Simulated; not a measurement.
# Ba3HfO: what a guessed cell relaxes into

Where does this trial cell of Ba3HfO go when cell and atoms are let free?

Method: DFT PBE, scalar-relativistic, plane waves, PAW.

2 further runs of the same task are left out: 1 that didn't finish, 1 set aside as unsound or not needed.

## 1. The system as given

It takes space group Pm-3m (No. 221, cubic). Conventional cell: a = 5.302 Å, b = 5.302 Å, c = 5.302 Å, α = 90.00°, β = 90.00°, γ = 90.00°. Around Ba (site symmetry 4/mmm) lie 2 Hf at 2.65 Å and 8 Ba at 3.75 Å and 4 O at 3.75 Å. Hf (site symmetry m-3m) is surrounded by 6 Ba at 2.65 Å. O (site symmetry m-3m) has 12 Ba at 3.75 Å as nearest neighbours.

Coordinates:

```xyz
5
Lattice="5.3024 0.0000 0.0000 0.0000 5.3024 0.0000 0.0000 0.0000 5.3024" Properties=species:S:1:pos:R:3 pbc="T T T"
Ba    2.6512    0.0000    2.6512
Ba    0.0000    2.6512    2.6512
Ba    2.6512    2.6512    0.0000
Hf    2.6512    2.6512    2.6512
O     0.0000    0.0000    0.0000
```

Recipe of the guess: species swapped into a database cell of Sr3SnO (Pm-3m, No. 221), with Ba on the Sr sites, O on the Sn sites and Hf on the O sites. The dimensions are guesses.

## 2. A first look at the guess

Contents of input.yaml:

```yaml
crystal:
  lattice:
    - [5.30235229, 0.0, 0.0]
    - [0.0, 5.30235229, 0.0]
    - [0.0, 0.0, 5.30235229]
  atoms:
    - { symbol: Ba, position: [0.5, 0.0, 0.5] }
    - { symbol: Ba, position: [0.0, 0.5, 0.5] }
    - { symbol: Ba, position: [0.5, 0.5, 0.0] }
    - { symbol: Hf, position: [0.5, 0.5, 0.5] }
    - { symbol: O, position: [0.0, 0.0, 0.0] }
basis:
  ecutwfc: 420
kpoints:
  mp_grid: { grid: [4, 4, 4] }
hamiltonian:
  xc: pbe
scf:
  occupations: { method: gaussian, width: 0.1 }
  lower_state_search: "off"
output:
  forces: true
  stress: true
  eigenvalues: true
```

Launch:

```console
$ dft run input.yaml --threads 1 --pin off --max-ram 2560MiB --backend cpu --events-out ev --progress --plain --runs-dir out
```

Output (excerpt; [...] marks lines left out):

```text
Warning: RAYON_NUM_THREADS=1 ignored (pool sized by the plan → 1); use --threads N
[...]
Pseudopotentials: kind: paw
Pseudopotential: Ba, paw, valence charge 10, recommended cutoff 420 eV (normal), Ba.paw
Pseudopotential: Hf, paw, valence charge 26, recommended cutoff 420 eV (normal), Hf.paw
Pseudopotential: O, paw, valence charge 6, recommended cutoff 420 eV (normal), O.paw
Functional definition: PBE
[...]
Crystal: 5 atoms, lattice volume = 149.075 Å³
Basis set: ecut = 420 eV, 2945 PW (Γ), exchange–correlation on 72×72×72 points (8 copies of the dense FFT grid, shifted against one another)
Bands: 38, of which v1, the nominal top of the filled ones, is band 31 counted from 1 (30 counted from 0)
Symmetry: 48 space group operations
Space group: Pm-3m (ITA 221), of the structure as read, at distance tolerance 5.3e-5 Å
k-points: 10 of 64
[...]
SCF iter   1: F=—  HF=-34129.638200 eV  |F-HF|=—  |Δ(HF+E_count)|=         —  Δρ=3.11e-2  dr2=3.90e0  ethr=1.77e-3  ⟨swp⟩=8.7  Hψ=1894  notcnv=0
[...]
SCF iter  10: F=-34128.920846 eV  HF=-34128.920846 eV  |F-HF|=1.98e-8  |Δ(HF+E_count)|=   4.00e-7  Δρ=5.43e-6  dr2=6.81e-8  ethr=1.61e-10  ⟨swp⟩=12.0  Hψ=2131  notcnv=0
[...]
SCF converged after 10 iterations
Free energy (F): -34128.920846 eV
[...]
E sigma→0 (E₀):  -34128.910644 eV
Entropy (-TS):   -0.020403 eV (-4.081 meV/atom)
Fermi energy:    11.086466 eV
[...]
--- Forces (eV/Å), atoms counted from 1 ---
  atom   1  Ba     0.00000000    -0.00000000     0.00000000
  atom   2  Ba     0.00000000    -0.00000000     0.00000000
  atom   3  Ba     0.00000000    -0.00000000     0.00000000
  atom   4  Hf     0.00000000     0.00000000     0.00000000
  atom   5  O     -0.00000000     0.00000000     0.00000000
[...]
--- Stress (GPa, compression-positive) ---
       12.100063       0.000000       0.000000
        0.000000      12.100063       0.000000
        0.000000       0.000000      12.100063
  P = ⅓ Tr σ = 12.1001 GPa (121.001 kbar)
--- Band table (eV; the first three rows and the last of 10) ---
[...]
```

Wall time 5 s (1 thread of Arm Neoverse V1, shared host); peak memory 0.4 GiB.

The probe gives pressure 12.1 GPa, largest force 0.00 eV/Å, gap on this mesh none (metal). A guess like this is first relaxed loosely on the coarse mesh.

## 3. Coarse relaxation

input.yaml, as its differences from that of step 2:

```diff
@@ -24 +24,6 @@
   eigenvalues: true
+relax:
+  adjacent_minimum: "off"
+  f_tol: 0.04
+  max_steps: 70
+  cell: { stress_tol: 0.4 }
```

Launch:

```console
$ dft run input.yaml --threads 1 --pin off --max-ram 2560MiB --backend cpu --events-out ev --progress --plain --runs-dir out
```

Output:

```text
Warning: RAYON_NUM_THREADS=1 ignored (pool sized by the plan → 1); use --threads N
Engine: dft, aarch64-unknown-linux-gnu
[... 5 set-up lines as earlier in the session ...]
  parameter kappa = 0.804
  parameter beta = 0.06672455060314922
  exchange = pbe_x(kappa = kappa, mu = beta*pi^2/3)
  correlation = pbe_c(beta = beta)
Crystal: 5 atoms, lattice volume = 149.075 Å³
Basis set: ecut = 420 eV, 2945 PW (Γ), exchange–correlation on 72×72×72 points (8 copies of the dense FFT grid, shifted against one another)
Bands: 38, of which v1, the nominal top of the filled ones, is band 31 counted from 1 (30 counted from 0)
[... 2 set-up lines as earlier in the session ...]
k-points: 10 of 64
Non-local potential: Ba, projectors of the file, l = 0: 3, l = 1: 2, l = 2: 2, l = 3: 2
Non-local potential: Hf, projectors of the file, l = 0: 3, l = 1: 2, l = 2: 2, l = 3: 3
Non-local potential: O, projectors of the file, l = 0: 2, l = 1: 2, l = 2: 1
PAW form: soft (Blöchl's): semilocal exchange-correlation on the pseudo side does not see the compensation charge
PAW one-centre angular grid: Ba, 194 points (default); XC on 64 Gauss nodes
PAW one-centre angular grid: Hf, 590 points (default); XC on 64 Gauss nodes
PAW one-centre angular grid: O, 110 points (default); XC on 64 Gauss nodes
Initial density: superposition of atomic densities (neutral atoms: chi_scale 0, normalization atom), corrected by the library's trained network
Initial wavefunctions: pseudopotential atomic-orbital guess
Functional: x = pbe(κ = 0.804, μ = 0.2195149727645171), c = pbe(β = 0.06672455060314922)
SCF iter   1: F=—  HF=-34129.638200 eV  |F-HF|=—  |Δ(HF+E_count)|=         —  Δρ=3.11e-2  dr2=3.90e0  ethr=1.77e-3  ⟨swp⟩=8.7  Hψ=1894  notcnv=0
preconditioner: auto → Kerker (q_TF=auto, 2.357 Å⁻¹)  [metal: Δε(μ)=0.043 eV  Ē_g=10.441 eV  σ=0.100 eV  W_gap=0.24  n_scr=26 (ndim 8)  ℏωp=21.1 eV  f_vac=0.000  D(μ)=4.68/eV (n_scr^D=32)]
SCF iter   2: F=—  HF=-34129.145894 eV  |F-HF|=—  |Δ(HF+E_count)|=   4.92e-1  Δρ=1.39e-2  dr2=1.06e0  ethr=1.77e-3  ⟨swp⟩=2.8  Hψ=678  notcnv=0  defer=12
SCF iter   3: F=—  HF=-34128.972016 eV  |F-HF|=—  |Δ(HF+E_count)|=   1.74e-1  Δρ=5.25e-3  dr2=1.36e-1  ethr=1.71e-3  ⟨swp⟩=2.9  Hψ=572  notcnv=0  defer=12
SCF iter   4: F=—  HF=-34128.917871 eV  |F-HF|=—  |Δ(HF+E_count)|=   5.41e-2  Δρ=3.12e-3  dr2=1.52e-2  ethr=2.20e-4  ⟨swp⟩=2.2  Hψ=825  notcnv=0  defer=13
SCF iter   5: F=—  HF=-34128.921230 eV  |F-HF|=—  |Δ(HF+E_count)|=   3.36e-3  Δρ=9.83e-4  dr2=4.69e-3  ethr=2.45e-5  ⟨swp⟩=2.0  Hψ=574  notcnv=0  defer=13
SCF iter   6: F=—  HF=-34128.920712 eV  |F-HF|=—  |Δ(HF+E_count)|=   5.18e-4  Δρ=3.71e-4  dr2=4.39e-4  ethr=7.57e-6  ⟨swp⟩=2.0  Hψ=589  notcnv=0  defer=13
SCF iter   7: F=—  HF=-34128.920883 eV  |F-HF|=—  |Δ(HF+E_count)|=   1.71e-4  Δρ=1.50e-4  dr2=6.07e-5  ethr=7.08e-7  ⟨swp⟩=2.0  Hψ=674  notcnv=0  defer=13
SCF iter   8: F=—  HF=-34128.920844 eV  |F-HF|=—  |Δ(HF+E_count)|=   3.89e-5  Δρ=4.20e-5  dr2=5.73e-6  ethr=9.79e-8  ⟨swp⟩=2.0  Hψ=668  notcnv=0  defer=13
SCF iter   9: F=—  HF=-34128.920846 eV  |F-HF|=—  |Δ(HF+E_count)|=   1.85e-6  Δρ=1.24e-5  dr2=5.84e-7  ethr=9.24e-9  ⟨swp⟩=2.7  Hψ=673  notcnv=0  defer=13
SCF iter  10: F=-34128.920846 eV  HF=-34128.920846 eV  |F-HF|=1.98e-8  |Δ(HF+E_count)|=   4.00e-7  Δρ=5.43e-6  dr2=6.81e-8  ethr=1.61e-10  ⟨swp⟩=12.0  Hψ=2131  notcnv=0
SCF 1 converged in 10 iterations: F = -34128.920846 eV  dr2 = 6.81e-8
relax step   1: F+E_penalty+E_count = -34128.92084604 eV  Δ(F+E_penalty+E_count) = +0.000e0 eV  max|allowed force component| = 3.130e-29 eV/Å  Δτ_max = 0.0000 Å  P = +12.100 GPa  Ω = 149.075 Å³  (10 SCF iters, dr2 threshold 1.00e-7 eV, accepted)
Crystal: 5 atoms, lattice volume = 171.958 Å³
Basis set: ecut = 420 eV, 3407 PW (Γ), exchange–correlation on 72×72×72 points (8 copies of the dense FFT grid, shifted against one another)
Initial density: handed on by an earlier stage of this run
Initial wavefunctions: those handed on with the density
SCF iter   1: F=—  HF=-34131.187025 eV  |F-HF|=—  |Δ(HF+E_count)|=         —  Δρ=3.97e-2  dr2=6.86e0  ethr=3.10e-3  ⟨swp⟩=7.6  Hψ=1761  notcnv=0
preconditioner: auto → LDOS  [metal: Δε(μ)=0.067 eV  Ē_g=10.705 eV  σ=0.100 eV  W_gap=0.36  n_scr=32 (ndim 8)  ℏωp=19.6 eV  f_vac=0.084  D(μ)=5.01/eV (n_scr^D=32)  β→1.0]
SCF iter   2: F=—  HF=-34130.833598 eV  |F-HF|=—  |Δ(HF+E_count)|=   3.53e-1  Δρ=6.07e-2  dr2=8.89e0  ethr=3.10e-3  ⟨swp⟩=3.4  Hψ=800  notcnv=0  defer=12
SCF iter   3: F=—  HF=-34130.162816 eV  |F-HF|=—  |Δ(HF+E_count)|=   6.71e-1  Δρ=7.48e-3  dr2=2.81e-1  ethr=3.10e-3  ⟨swp⟩=2.1  Hψ=784  notcnv=0  defer=15
SCF iter   4: F=—  HF=-34130.115392 eV  |F-HF|=—  |Δ(HF+E_count)|=   4.74e-2  Δρ=5.16e-3  dr2=8.93e-2  ethr=4.53e-4  ⟨swp⟩=2.9  Hψ=625  notcnv=0  defer=16
SCF iter   5: F=—  HF=-34130.109864 eV  |F-HF|=—  |Δ(HF+E_count)|=   5.53e-3  Δρ=2.47e-3  dr2=1.94e-2  ethr=1.44e-4  ⟨swp⟩=1.8  Hψ=486  notcnv=0  defer=16
SCF iter   6: F=—  HF=-34130.108787 eV  |F-HF|=—  |Δ(HF+E_count)|=   1.08e-3  Δρ=4.99e-4  dr2=7.12e-4  ethr=3.13e-5  ⟨swp⟩=2.0  Hψ=608  notcnv=0  defer=16
SCF iter   7: F=—  HF=-34130.108318 eV  |F-HF|=—  |Δ(HF+E_count)|=   4.69e-4  Δρ=1.02e-4  dr2=3.51e-5  ethr=1.15e-6  ⟨swp⟩=2.8  Hψ=709  notcnv=0  defer=16
SCF iter   8: F=—  HF=-34130.108444 eV  |F-HF|=—  |Δ(HF+E_count)|=   1.26e-4  Δρ=3.55e-5  dr2=8.23e-6  ethr=5.67e-8  ⟨swp⟩=2.1  Hψ=659  notcnv=0  defer=16
SCF iter   9: F=—  HF=-34130.108442 eV  |F-HF|=—  |Δ(HF+E_count)|=   1.64e-6  Δρ=1.41e-5  dr2=1.53e-6  ethr=1.33e-8  ⟨swp⟩=2.1  Hψ=539  notcnv=0  defer=16
SCF iter  10: F=-34130.108442 eV  HF=-34130.108442 eV  |F-HF|=7.71e-8  |Δ(HF+E_count)|=   3.40e-7  Δρ=4.11e-6  dr2=7.57e-8  ethr=8.06e-10  ⟨swp⟩=14.4  Hψ=2289  notcnv=0
SCF 2 converged in 10 iterations: F = -34130.108442 eV  dr2 = 7.57e-8
relax step   2: F+E_penalty+E_count = -34130.10844158 eV  Δ(F+E_penalty+E_count) = -1.188e0 eV  max|allowed force component| = 1.772e-29 eV/Å  Δτ_max = 0.0000 Å  P = +5.267 GPa  Ω = 171.958 Å³  energy of the carried Pulay correction = -1.168e-2 eV  (10 SCF iters, dr2 threshold 5.00e-7 eV, accepted)
Crystal: 5 atoms, lattice volume = 194.933 Å³
Basis set: ecut = 420 eV, 3791 PW (Γ), exchange–correlation on 72×72×72 points (8 copies of the dense FFT grid, shifted against one another)
SCF iter   1: F=—  HF=-34131.297830 eV  |F-HF|=—  |Δ(HF+E_count)|=         —  Δρ=3.33e-2  dr2=5.29e0  ethr=3.10e-3  ⟨swp⟩=8.1  Hψ=1793  notcnv=0
preconditioner: auto → LDOS  [metal: Δε(μ)=0.046 eV  Ē_g=10.703 eV  σ=0.100 eV  W_gap=0.25  n_scr=32 (ndim 8)  ℏωp=18.4 eV  f_vac=0.117  D(μ)=5.87/eV (n_scr^D=32)  β→1.0]
SCF iter   2: F=—  HF=-34133.206864 eV  |F-HF|=—  |Δ(HF+E_count)|=    1.91e0  Δρ=1.37e-1  dr2=6.94e1  ethr=3.10e-3  ⟨swp⟩=4.2  Hψ=802  notcnv=0  defer=11  recentre
SCF iter   3: F=—  HF=-34130.937425 eV  |F-HF|=—  |Δ(HF+E_count)|=    2.27e0  Δρ=2.30e-2  dr2=2.85e0  ethr=3.10e-3  ⟨swp⟩=3.2  Hψ=896  notcnv=0  defer=7
SCF iter   4: F=—  HF=-34130.585940 eV  |F-HF|=—  |Δ(HF+E_count)|=   3.51e-1  Δρ=8.78e-3  dr2=4.91e-1  ethr=3.10e-3  ⟨swp⟩=2.3  Hψ=518  notcnv=0  defer=6
SCF iter   5: F=—  HF=-34130.572407 eV  |F-HF|=—  |Δ(HF+E_count)|=   1.35e-2  Δρ=1.26e-2  dr2=6.55e-1  ethr=7.92e-4  ⟨swp⟩=3.4  Hψ=578  notcnv=0  defer=10
SCF iter   6: F=—  HF=-34130.551867 eV  |F-HF|=—  |Δ(HF+E_count)|=   2.05e-2  Δρ=7.34e-3  dr2=2.39e-1  ethr=7.92e-4  ⟨swp⟩=1.2  Hψ=433  notcnv=0  defer=10
SCF iter   7: F=—  HF=-34130.532787 eV  |F-HF|=—  |Δ(HF+E_count)|=   1.91e-2  Δρ=1.35e-3  dr2=1.55e-2  ethr=3.86e-4  ⟨swp⟩=2.0  Hψ=559  notcnv=0  defer=11
SCF iter   8: F=—  HF=-34130.530353 eV  |F-HF|=—  |Δ(HF+E_count)|=   2.43e-3  Δρ=2.62e-4  dr2=2.17e-4  ethr=2.51e-5  ⟨swp⟩=2.0  Hψ=498  notcnv=0  defer=11
SCF iter   9: F=—  HF=-34130.531283 eV  |F-HF|=—  |Δ(HF+E_count)|=   9.30e-4  Δρ=1.54e-4  dr2=5.99e-5  ethr=3.49e-7  ⟨swp⟩=2.0  Hψ=685  notcnv=0  defer=12
SCF iter  10: F=—  HF=-34130.531279 eV  |F-HF|=—  |Δ(HF+E_count)|=   4.36e-6  Δρ=4.89e-5  dr2=8.73e-6  ethr=9.65e-8  ⟨swp⟩=2.0  Hψ=618  notcnv=0  defer=12
SCF iter  11: F=—  HF=-34130.531278 eV  |F-HF|=—  |Δ(HF+E_count)|=   4.11e-7  Δρ=1.95e-5  dr2=1.58e-6  ethr=1.41e-8  ⟨swp⟩=2.0  Hψ=505  notcnv=0  defer=12
SCF iter  12: F=-34130.531278 eV  HF=-34130.531278 eV  |F-HF|=6.27e-8  |Δ(HF+E_count)|=   1.12e-7  Δρ=3.72e-6  dr2=6.86e-8  ethr=8.06e-10  ⟨swp⟩=12.7  Hψ=2101  notcnv=0
SCF 3 converged in 12 iterations: F = -34130.531278 eV  dr2 = 6.86e-8
relax step   3: F+E_penalty+E_count = -34130.53127829 eV  Δ(F+E_penalty+E_count) = -4.228e-1 eV  max|allowed force component| = 1.444e-29 eV/Å  Δτ_max = 0.0000 Å  P = +1.209 GPa  Ω = 194.933 Å³  energy of the carried Pulay correction = -2.185e-2 eV  (12 SCF iters, dr2 threshold 5.00e-7 eV, accepted)
[... 15 lines left out ...]
relax step   4: F+E_penalty+E_count = -34130.56386800 eV  Δ(F+E_penalty+E_count) = -3.259e-2 eV  max|allowed force component| = 7.052e-29 eV/Å  Δτ_max = 0.0000 Å  P = +0.235 GPa  Ω = 203.006 Å³  energy of the carried Pulay correction = -2.512e-2 eV  (10 SCF iters, dr2 threshold 5.00e-7 eV, accepted)
[... 14 lines left out ...]
relax step   5: F+E_penalty+E_count = -34130.69058819 eV  Δ(F+E_penalty+E_count) = -1.267e-1 eV  max|allowed force component| = 2.850e-29 eV/Å  Δτ_max = 0.0000 Å  P = +1.011 GPa  Ω = 203.006 Å³  stress off target by 1.01e0 GPa  SCF on the basis re-selected at this cell (its energy is not comparable with the rows above)  (9 SCF iters)
[... 17 lines left out ...]
relax step   6: F+E_penalty+E_count = -34130.72325896 eV  Δ(F+E_penalty+E_count) = -3.267e-2 eV  max|allowed force component| = 4.202e-29 eV/Å  Δτ_max = 0.0000 Å  P = +0.215 GPa  Ω = 213.144 Å³  energy of the carried Pulay correction = -5.140e-3 eV  (11 SCF iters, dr2 threshold 5.00e-7 eV, accepted)
iter 1 solved again at ethr=8.18e-7 eV; its pass at ethr=3.10e-3 eV (dr2=5.07e-4 eV) is discarded
SCF iter   1: F=—  HF=-34130.728374 eV  |F-HF|=—  |Δ(HF+E_count)|=         —  Δρ=1.85e-4  dr2=2.83e-5  ethr=8.18e-7  ⟨swp⟩=3.1  Hψ=2868  notcnv=0
preconditioner: auto → LDOS  [metal: Δε(μ)=0.055 eV  Ē_g=10.669 eV  σ=0.100 eV  W_gap=0.30  n_scr=32 (ndim 8)  ℏωp=17.6 eV  f_vac=0.090  D(μ)=8.64/eV (n_scr^D=80)  β→1.0]
SCF iter   2: F=—  HF=-34130.728650 eV  |F-HF|=—  |Δ(HF+E_count)|=   2.76e-4  Δρ=1.53e-4  dr2=6.05e-5  ethr=4.57e-8  ⟨swp⟩=2.0  Hψ=688  notcnv=0
SCF iter   3: F=—  HF=-34130.728644 eV  |F-HF|=—  |Δ(HF+E_count)|=   6.42e-6  Δρ=1.82e-5  dr2=7.12e-7  ethr=4.57e-8  ⟨swp⟩=2.0  Hψ=609  notcnv=0
SCF iter   4: F=—  HF=-34130.728647 eV  |F-HF|=—  |Δ(HF+E_count)|=   2.79e-6  Δρ=1.13e-5  dr2=2.30e-7  ethr=1.15e-9  ⟨swp⟩=2.9  Hψ=769  notcnv=0
SCF iter   5: F=-34130.728646 eV  HF=-34130.728646 eV  |F-HF|=2.76e-10  |Δ(HF+E_count)|=   3.19e-7  Δρ=1.39e-6  dr2=3.00e-9  ethr=5.16e-12  ⟨swp⟩=6.2  Hψ=2399  notcnv=0
SCF 7 converged in 5 iterations: F = -34130.728646 eV  dr2 = 3.00e-9
relax step   7: F+E_penalty+E_count = -34130.72864630 eV  Δ(F+E_penalty+E_count) = -5.387e-3 eV  max|allowed force component| = 3.739e-29 eV/Å  Δτ_max = 0.0000 Å  P = +0.220 GPa  Ω = 213.144 Å³  stress off target by 2.20e-1 GPa  SCF on the basis re-selected at this cell (its energy is not comparable with the rows above)  (5 SCF iters)
basis re-selected at this cell: Δ(F+E_penalty+E_count) = -5.387e-3 eV, ΔP = +0.005 GPa vs the last step (what re-selecting the basis moved, of the pressure what is left beyond the Pulay correction that the steps carried, after the strain that the cell walked since its last selection, with what the two solves' SCF thresholds leave and, on support functions, any second-order correction that the steps lacked; it is no measure of the basis error at this ecutwfc). This SCF's stress stands 2.20e-1 GPa from its target on what of the cell is left free (relax.cell.stress_tol is 4.00e-1 GPa) and its largest allowed force component is 3.74e-29 eV/Å (relax.f_tol is 4.00e-2 eV/Å): within both
SCF converged after 5 iterations
Free energy (F): -34130.728646 eV
Harris-Foulkes:  -34130.728646 eV  (|F-HF|=2.76e-10)
Internal energy: -34130.685424 eV  (E = F + TS)
E sigma→0 (E₀):  -34130.707035 eV
Entropy (-TS):   -0.043222 eV (-8.644 meV/atom)
Fermi energy:    6.769408 eV
--- Per-component energies (eV) ---
  E_band       = -503.594281
  E_kinetic    = 1109.750912
  E_local      = -10818.070835  (includes V_loc(G=0)·N_el)
  E_nonlocal   = -1022.660190
  E_hartree    = 4858.718590
  E_xc         = -877.806868
  E_vxc        = -767.193804  (∫ρ·V_xc dr)
  E_paw        = -22763.787967  (= ΣΔE_a)
  E_vpaw       = 1277.135985  (= ΣTr[D̂ρ^β])
  E_aug_tail   = 0.002253  (compensation charges beyond the density's cutoff)
  E_ewald      = -4616.831319
  E_smearing   = -0.043222  (= −TS)
  E_closure    = 0.000000  (closes the sum)
  Σ components = -34130.728646   (vs F -34130.728646, Δ=0.00e0)
--- Forces (eV/Å), atoms counted from 1 ---
  atom   1  Ba     0.00000000     0.00000000    -0.00000000
  atom   2  Ba    -0.00000000    -0.00000000     0.00000000
  atom   3  Ba    -0.00000000     0.00000000    -0.00000000
  atom   4  Hf    -0.00000000    -0.00000000    -0.00000000
  atom   5  O      0.00000000     0.00000000     0.00000000
  max |Σ_I F_I| component: 7.65e-29 eV/Å
--- Stress (GPa, compression-positive) ---
        0.220180      -0.000000      -0.000000
       -0.000000       0.220180      -0.000000
       -0.000000      -0.000000       0.220180
  P = ⅓ Tr σ = 0.2202 GPa (2.202 kbar)
--- Band table (eV; the first three rows and the last of 10) ---
  k-point 0: bands = ["-54.8331", "-23.6514", "-23.6514", "-23.6514", "-21.5310", "-21.4481", "-21.4481", "-8.1323", "-7.0210", "-7.0210", "-7.0210", "-6.6541", "-6.6541", "-6.6541", "-6.5453", "-6.5453", "-6.5453", "-4.8319", "-4.8319", "-4.8319", "-4.8304", "-4.8304", "-4.8304", "-4.8005", "3.6887", "5.3643", "5.3643", "5.3643", "6.1946", "6.1946", "6.1946", "6.4962", "6.4962", "6.7276", "7.6945", "7.6945", "10.2418", "10.2418"]
  k-point 1: bands = ["-54.8331", "-23.6764", "-23.6513", "-23.6513", "-21.5129", "-21.4481", "-21.4232", "-8.1343", "-7.0502", "-6.9874", "-6.9874", "-6.6736", "-6.6736", "-6.6593", "-6.6569", "-6.5679", "-6.5679", "-4.8490", "-4.8354", "-4.8354", "-4.8309", "-4.8309", "-4.8304", "-4.8005", "4.0771", "5.3968", "5.6747", "5.6747", "5.9659", "6.2326", "6.2326", "6.5294", "6.8355", "7.3087", "7.9304", "8.0463", "9.4296", "9.4296"]
  k-point 2: bands = ["-54.8331", "-23.7006", "-23.6513", "-23.6513", "-21.5035", "-21.4480", "-21.3905", "-8.1364", "-7.0959", "-6.9431", "-6.9431", "-6.7480", "-6.7101", "-6.7101", "-6.6645", "-6.5841", "-6.5841", "-4.8629", "-4.8393", "-4.8393", "-4.8310", "-4.8310", "-4.8304", "-4.8005", "4.4143", "5.4307", "5.8417", "5.9203", "5.9203", "6.5462", "6.5462", "6.5562", "7.3456", "7.9988", "8.3923", "8.3923", "8.6664", "8.7562"]
  k-point 9: bands = ["-54.8331", "-23.7003", "-23.7003", "-23.7003", "-21.3901", "-21.3901", "-21.3901", "-8.1312", "-7.5347", "-6.9467", "-6.9467", "-6.9467", "-6.8528", "-6.8528", "-6.4731", "-6.4731", "-6.4731", "-4.8673", "-4.8673", "-4.8673", "-4.8376", "-4.8376", "-4.8376", "-4.8006", "6.0987", "6.0987", "6.0987", "6.4271", "6.4271", "6.4271", "7.5579", "7.5579", "7.5579", "7.6544", "7.9036", "8.8421", "8.8421", "8.8421"]
--- Relaxed structure (5 steps of the walk, 5 accepted, 2 SCFs on fresh bases) ---
  F+E_penalty+E_count = -34130.72864630 eV   max|allowed force component| = 3.739e-29 eV/Å   (the final SCF, on the basis selected at the relaxed cell)
  cell:  # Å, volume = 213.1444 Å³
    - [5.973442151238186, -7.958504259775171e-33, 1.2839532962581573e-33]
    - [-2.8226910747425422e-33, 5.973442151238186, 3.851859888774472e-34]
    - [2.5679065925163143e-34, 3.851859888774472e-34, 5.973442151238186]
  atoms:
    - { symbol: Ba, position: [0.49999999999999994, 7.75629885937687e-37, 0.49999999999999994] }
    - { symbol: Ba, position: [-2.591738887457318e-36, 0.49999999999999994, 0.49999999999999994] }
    - { symbol: Ba, position: [0.49999999999999994, 0.49999999999999994, 1.8917802092489236e-38] }
    - { symbol: Hf, position: [0.49999999999999994, 0.49999999999999994, 0.49999999999999994] }
    - { symbol: O, position: [-3.2160263534458585e-37, -1.683684386601842e-36, -1.7026021887083587e-37] }
```

Wall time 42 s (1 thread of Arm Neoverse V1, shared host); peak memory 0.47 GiB.

The steps of the relaxation:

```csv
step,E - E(step 1) (eV/cell),largest force component (eV/Å),pressure (GPa),volume (Å³)
1,0.0000,0.0000,12.10,149.08
2,-1.1876,0.0000,5.27,171.96
3,-1.6104,0.0000,1.21,194.93
4,-1.6430,0.0000,0.24,203.01
5,-1.7697,0.0000,1.01,203.01
6,-1.8024,0.0000,0.22,213.14
7,-1.8078,0.0000,0.22,213.14
```

Step 1 is the start. Steps 5, 7 each repeat the geometry before them on a plane-wave basis chosen anew, so the energy can jump there without any move.

|  | before | after | change |
| --- | --- | --- | --- |
| a (Å) | 5.302 | 5.973 | +12.7 % |
| b (Å) | 5.302 | 5.973 | +12.7 % |
| c (Å) | 5.302 | 5.973 | +12.7 % |
| volume (Å³/atom) | 29.82 | 42.63 | +43.0 % |
| shortest distance (Å) | 2.651 | 2.987 | +12.7 % |
| space group (0.01 Å) | Pm-3m | Pm-3m | same |

Forces and stress were held to the start's 48 operations: a distortion of lower symmetry was not tested.

(Continued in part 2 of 2.)
